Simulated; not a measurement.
# ScIn2N3: one candidate of a structure search, part 4 of 4

Where does this trial cell of ScIn2N3 go when cell and atoms are let free?

DFT PBE, scalar-relativistic, plane waves, PAW. Earlier steps stand in the parts before.

## 6. Changing settings: mp_grid.grid [5, 5, 10]

input.yaml

```yaml
crystal:
  lattice:
    - [6.9157631175, 0.0, 0.0]
    - [-3.4578815588, 5.9892265463, 0.0]
    - [0.0, 0.0, 3.2388540682]
  atoms:
    - { symbol: Sc, position: [0.0, 0.0, 0.5], spin: 0.3 }
    - { symbol: In, position: [0.3333333333, 0.6666666667, 0.0] }
    - { symbol: In, position: [0.6666666667, 0.3333333333, 0.0] }
    - { symbol: "N", position: [0.5, 0.0, 0.0], spin: -0.43 }
    - { symbol: "N", position: [0.0, 0.5, 0.0], spin: -0.43 }
    - { symbol: "N", position: [0.5, 0.5, 0.0], spin: -0.43 }
basis:
  ecutwfc: 420
kpoints:
  mp_grid: { grid: [5, 5, 10] }
hamiltonian:
  xc: pbe
scf:
  occupations: { method: gaussian, width: 0.1 }
output:
  forces: true
  eigenvalues: true
  stress: true
magnetization:
  spin_polarized: true
```

Command:

```
$ dft run input.yaml --threads 1 --pin off --max-ram 2560MiB --backend cpu --events-out ev --progress --plain --runs-dir out
```

What it wrote:

```text
Warning: RAYON_NUM_THREADS=1 ignored (pool sized by the plan → 1); use --threads N
Engine: dft, x86_64-unknown-linux-gnu
Pseudopotentials: kind: paw
Pseudopotential: Sc, paw, valence charge 11, recommended cutoff 420 eV (normal), Sc.paw
Pseudopotential: In, paw, valence charge 13, recommended cutoff 420 eV (normal), In.paw
Pseudopotential: N, paw, valence charge 5, recommended cutoff 420 eV (normal), N.paw
Functional definition: PBE
  parameter kappa = 0.804
  parameter beta = 0.06672455060314922
  exchange = pbe_x(kappa = kappa, mu = beta*pi^2/3)
  correlation = pbe_c(beta = beta)
Crystal: 6 atoms, lattice volume = 134.154 Å³
Basis set: ecut = 420 eV, 2633 PW (Γ), exchange–correlation on 96×96×48 points (8 copies of the dense FFT grid, shifted against one another)
Bands: 33, of which v1, the nominal top of the filled ones, is band 26 counted from 1 (25 counted from 0)
Symmetry: 24 space group operations
Space group: P6/mmm (ITA 191), of the structure as read, at distance tolerance 5.1e-5 Å
Magnetic group: BNS 191.233 (UNI 1463), of the structure as read, at distance tolerance 5.1e-5 Å
k-points: 30 of 250
Non-local potential: Sc, projectors of the file, l = 0: 3, l = 1: 2, l = 2: 3, l = 3: 1
Non-local potential: In, projectors of the file, l = 0: 2, l = 1: 2, l = 2: 2, l = 3: 2
Non-local potential: N, projectors of the file, l = 0: 2, l = 1: 2, l = 2: 1
PAW form: soft (Blöchl's): semilocal exchange-correlation on the pseudo side does not see the compensation charge
PAW one-centre angular grid: Sc, 590 points (default); XC on 64 Gauss nodes
PAW one-centre angular grid: In, 590 points (default); XC on 64 Gauss nodes
PAW one-centre angular grid: N, 110 points (default); XC on 64 Gauss nodes
Initial density: superposition of atomic densities (chi_scale 0.1, normalization cell, long waves kept (reshape's long-wave potential 0.17 eV rms))
Starting moments: Σ|m| = 1.59 μB on 4 of 6 sites
Initial wavefunctions: pseudopotential atomic-orbital guess
Functional: x = pbe(κ = 0.804, μ = 0.2195149727645171), c = pbe(β = 0.06672455060314922)
SCF iter   1: F=—  HF=-14469.562618 eV  |F-HF|=—  |Δ(HF+E_count)|=         —  Δρ=3.98e-2 (↑3.98e-2 ↓2.09e-2)  dr2=1.04e1  dr2_m=1.96e-1  M=-0.430 μB ∫|m|=2.366 μB  β_m=0.30  ethr=3.10e-3  ⟨swp⟩=6.2  Hψ=8589  notcnv=0
Mixer restart at iter 1: flushing history
preconditioner: auto → Kerker (q_TF=auto, 2.330 Å⁻¹)  [metal: Δε(μ)=0.016 eV  Ē_g=10.306 eV  σ=0.100 eV  W_gap=0.09  n_scr=32 (ndim 8)  ℏωp=21.3 eV  f_vac=0.000  D(μ)=5.12/eV (n_scr^D=32)]
spin=Collinear: Kerker preconditioning applied to the charge; magnetization (m = ρ↑ − ρ↓) channel mixes plain (no charge-response kernel on spin).
SCF iter   2: F=—  HF=-14470.795611 eV  |F-HF|=—  |Δ(HF+E_count)|=    1.23e0  Δρ=1.99e-2 (↑1.99e-2 ↓1.53e-2)  dr2=3.58e0  dr2_m=2.97e-2  M=-0.452 μB ∫|m|=1.972 μB  β_m=0.46  ethr=3.10e-3  ⟨swp⟩=3.0  Hψ=4280  notcnv=0  defer=49
SCF iter   3: F=—  HF=-14473.398363 eV  |F-HF|=—  |Δ(HF+E_count)|=    2.60e0  Δρ=1.36e-2 (↑1.36e-2 ↓9.27e-3)  dr2=9.34e-1  dr2_m=3.54e-2  M=-0.603 μB ∫|m|=1.519 μB  β_m=0.73  ethr=3.10e-3  ⟨swp⟩=2.5  Hψ=3035  notcnv=0  defer=56
SCF iter   4: F=—  HF=-14474.285617 eV  |F-HF|=—  |Δ(HF+E_count)|=   8.87e-1  Δρ=8.35e-3 (↑8.35e-3 ↓4.64e-3)  dr2=4.16e-1  dr2_m=1.82e-2  M=-0.762 μB ∫|m|=1.525 μB  β_m=0.87  ethr=1.80e-3  ⟨swp⟩=2.5  Hψ=3182  notcnv=0  defer=83
SCF iter   5: F=—  HF=-14474.254355 eV  |F-HF|=—  |Δ(HF+E_count)|=   3.13e-2  Δρ=3.58e-3 (↑3.44e-3 ↓3.58e-3)  dr2=4.38e-2  dr2_m=8.18e-3  M=-0.937 μB ∫|m|=1.835 μB  β_m=0.91  ethr=8.00e-4  ⟨swp⟩=2.7  Hψ=3734  notcnv=0  defer=83
SCF iter   6: F=—  HF=-14474.263102 eV  |F-HF|=—  |Δ(HF+E_count)|=   8.75e-3  Δρ=4.22e-3 (↑4.22e-3 ↓5.81e-4)  dr2=5.64e-2  dr2_m=5.36e-3  M=-0.981 μB ∫|m|=1.998 μB  β_m=0.96  ethr=8.43e-5  ⟨swp⟩=2.2  Hψ=3261  notcnv=0  defer=70
SCF iter   7: F=—  HF=-14474.265271 eV  |F-HF|=—  |Δ(HF+E_count)|=   2.17e-3  Δρ=8.40e-4 (↑8.40e-4 ↓6.57e-4)  dr2=1.48e-3  dr2_m=5.18e-4  M=-0.972 μB ∫|m|=2.017 μB  β_m=0.98  ethr=8.43e-5  ⟨swp⟩=2.0  Hψ=2680  notcnv=0  defer=70
SCF iter   8: F=—  HF=-14474.265528 eV  |F-HF|=—  |Δ(HF+E_count)|=   2.57e-4  Δρ=2.13e-4 (↑1.09e-4 ↓2.13e-4)  dr2=2.17e-4  dr2_m=9.67e-6  M=-0.964 μB ∫|m|=2.036 μB  β_m=0.99  ethr=2.85e-6  ⟨swp⟩=2.0  Hψ=3587  notcnv=0  defer=68
SCF iter   9: F=—  HF=-14474.265576 eV  |F-HF|=—  |Δ(HF+E_count)|=   4.80e-5  Δρ=1.54e-4 (↑1.54e-4 ↓8.01e-5)  dr2=2.78e-5  dr2_m=1.24e-5  M=-0.964 μB ∫|m|=2.053 μB  β_m=0.94  ethr=4.17e-7  ⟨swp⟩=2.2  Hψ=3280  notcnv=0  defer=68
SCF iter  10: F=—  HF=-14474.265412 eV  |F-HF|=—  |Δ(HF+E_count)|=   1.64e-4  Δρ=6.55e-5 (↑6.55e-5 ↓3.14e-5)  dr2=4.23e-6  dr2_m=2.29e-6  M=-0.964 μB ∫|m|=2.057 μB  β_m=0.97  ethr=5.35e-8  ⟨swp⟩=2.0  Hψ=3121  notcnv=0  defer=68
SCF iter  11: F=—  HF=-14474.265414 eV  |F-HF|=—  |Δ(HF+E_count)|=   1.94e-6  Δρ=1.03e-5 (↑1.03e-5 ↓7.36e-6)  dr2=7.59e-7  dr2_m=1.41e-8  M=-0.963 μB ∫|m|=2.061 μB  β_m=0.97  ethr=8.13e-9  ⟨swp⟩=2.0  Hψ=3554  notcnv=0  defer=68
SCF iter  12: F=—  HF=-14474.265414 eV  |F-HF|=—  |Δ(HF+E_count)|=   4.32e-8  Δρ=4.25e-6 (↑4.25e-6 ↓2.27e-6)  dr2=1.43e-8  dr2_m=1.18e-8  M=-0.963 μB ∫|m|=2.061 μB  β_m=0.99  ethr=1.46e-9  ⟨swp⟩=1.6  Hψ=2053  notcnv=0  defer=68
SCF iter  13: F=-14474.265414 eV  HF=-14474.265414 eV  |F-HF|=2.78e-9  |Δ(HF+E_count)|=   7.87e-9  Δρ=1.42e-6 (↑1.42e-6 ↓5.23e-7)  dr2=5.11e-9  dr2_m=7.16e-10  M=-0.963 μB ∫|m|=2.061 μB  ethr=2.76e-11  ⟨swp⟩=7.5  Hψ=7026  notcnv=0
SCF 1 converged in 13 iterations: F = -14474.265414 eV  dr2 = 5.11e-9
SCF converged after 13 iterations
Magnetization: -0.9630 μB (25.5185 up, 26.4815 down)
Absolute magnetization: 2.0622 μB (∫|ρ↑−ρ↓|, with the PAW one-centre terms)
Spin contamination: 0.1922 ħ² per cell (⟨S²⟩ above its minimum at these occupations)
Per-site moments (μB) at R_I (Å): [(0.29736238159398143, 1.3360273031325), (-0.005847456806217097, 0.8235186501169693), (-0.005847456806217088, 0.8235186501169691), (-0.3895729621180888, 0.8235186501169693), (-0.38957296211808856, 0.8235186501169691), (-0.38957296211808917, 0.8235186501169698)]
Free energy (F): -14474.265414 eV
Harris-Foulkes:  -14474.265414 eV  (|F-HF|=2.78e-9)
Internal energy: -14474.253102 eV  (E = F + TS)
E sigma→0 (E₀):  -14474.259258 eV
Entropy (-TS):   -0.012312 eV (-2.052 meV/atom)
Fermi energy:    5.511280 eV
--- Per-component energies (eV) ---
  E_band       = -386.294232
  E_kinetic    = 1120.779125
  E_local      = -4666.776077  (includes V_loc(G=0)·N_el)
  E_nonlocal   = 962.137830
  E_hartree    = 1763.780928
  E_xc         = -705.418360
  E_vxc        = -543.960425  (∫ρ·V_xc dr)
  E_paw        = -9650.748567  (= ΣΔE_a)
  E_vpaw       = -786.038610  (= ΣTr[D̂ρ^β])
  E_aug_tail   = 0.000332  (compensation charges beyond the density's cutoff)
  E_ewald      = -3298.008312
  E_smearing   = -0.012312  (= −TS)
  E_closure    = 0.000000  (closes the sum)
  Σ components = -14474.265414   (vs F -14474.265414, Δ=0.00e0)
--- Forces (eV/Å), atoms counted from 1 ---
  atom   1  Sc     0.00000000     0.00000000     0.00000000
  atom   2  In     0.00000000     0.00000000     0.00000000
  atom   3  In     0.00000000    -0.00000000    -0.00000000
  atom   4  N      0.00000000     0.00000000     0.00000000
  atom   5  N      0.00000000    -0.00000000     0.00000000
  atom   6  N     -0.00000000     0.00000000    -0.00000000
  max |Σ_I F_I| component: 1.85e-17 eV/Å
--- Stress (GPa, compression-positive) ---
        0.151158       0.000000       0.000000
       -0.000000       0.151158       0.000000
        0.000000       0.000000      -0.049368
  P = ⅓ Tr σ = 0.0843 GPa (0.843 kbar)
--- Band table (eV; the first three rows and the last of 60) ---
  k-point 0 ↑: bands = ["-45.8542", "-24.5540", "-24.5540", "-24.0675", "-9.4835", "-9.3294", "-9.3294", "-8.7068", "-8.3865", "-8.3865", "-8.1516", "-8.1516", "-8.1054", "-8.1054", "-7.1871", "-5.4778", "-5.4778", "-1.5946", "2.1209", "2.1209", "3.6872", "5.0822", "5.0822", "5.2168", "5.2302", "5.6705", "5.8663", "5.8663", "6.5498", "6.5568", "6.5568", "6.9359", "6.9359"]
  k-point 1 ↑: bands = ["-45.8523", "-24.5522", "-24.5522", "-24.0871", "-9.4681", "-9.3191", "-9.3191", "-8.6751", "-8.3845", "-8.3845", "-8.1675", "-8.1675", "-8.1196", "-8.1196", "-7.1054", "-5.4528", "-5.4528", "-1.4845", "2.1796", "2.1796", "3.8341", "4.7610", "5.0975", "5.0975", "5.2597", "5.8325", "5.8325", "5.9950", "6.3904", "6.3904", "6.6743", "6.8155", "6.8155"]
  k-point 2 ↑: bands = ["-45.8474", "-24.5472", "-24.5472", "-24.1382", "-9.4275", "-9.2917", "-9.2917", "-8.5922", "-8.3791", "-8.3791", "-8.2090", "-8.2090", "-8.1562", "-8.1562", "-6.8809", "-5.3861", "-5.3861", "-1.1638", "2.3369", "2.3369", "3.6233", "4.7500", "5.1257", "5.1257", "5.3379", "5.5440", "5.5440", "6.2168", "6.2168", "6.3480", "6.5656", "6.5656", "7.0458"]
  k-point 29 ↓: bands = ["-45.5803", "-24.2790", "-24.2790", "-24.0022", "-9.5320", "-9.5132", "-9.4769", "-8.3733", "-8.3588", "-8.3281", "-8.3279", "-8.2969", "-8.2797", "-8.2477", "-6.2414", "-6.0851", "-5.7099", "1.0300", "1.7004", "2.1624", "2.5171", "3.2149", "3.6024", "4.1135", "4.4118", "4.8094", "5.8070", "6.0183", "6.4484", "6.4630", "6.8774", "7.6768", "8.2761"]
```

Wall time 44 s (1 thread of AMD EPYC (Zen 3), shared host); peak memory 0.57 GiB.

```tsv
run	ending	energy change	pressure (GPa)	gap (eV)	abs. moment (μB)	force (eV/Å)	cycles	time
step 5	converged	0	0.0	0.00	2.12	0.00	-	4.4 min
variant	converged	-0.7 meV/atom	0.1	0.00	2.06	0.00	13	44 s
```

Changing the k-point mesh moves the energy by -0.7 meV/atom, and the absolute moment goes from 2.12 to 2.06 μB. The energy is not variational in the mesh, so the sign tells nothing.

## 7. Results

This closing draws on all 4 parts. Changes of volume or cell count from the first structure of part 1.

| quantity | value |
| --- | --- |
| symmetry at the end (tolerance 0.05 Å) | space group P6/mmm (No. 191) |
| conventional cell | a = 6.916 Å, b = 6.916 Å, c = 3.239 Å, α = 90.00°, β = 90.00°, γ = 120.00° |
| volume | 22.36 Å³/atom |
| energy over the elements (uncorrected; H, N, O, F and Cl as molecules) | +1.55 eV/atom |
| gap on the mesh | none (metal) |
| total moment | -0.87 μB/cell |

The space group P6/mmm (No. 191) is kept, and the volume per atom grows by 36.6 % from the first guess. The formation energy is positive, so the separate elements lie lower. No finished test with a distortion of lower symmetry is shown, so the end may be a saddle point. Other magnetic orders were not searched.
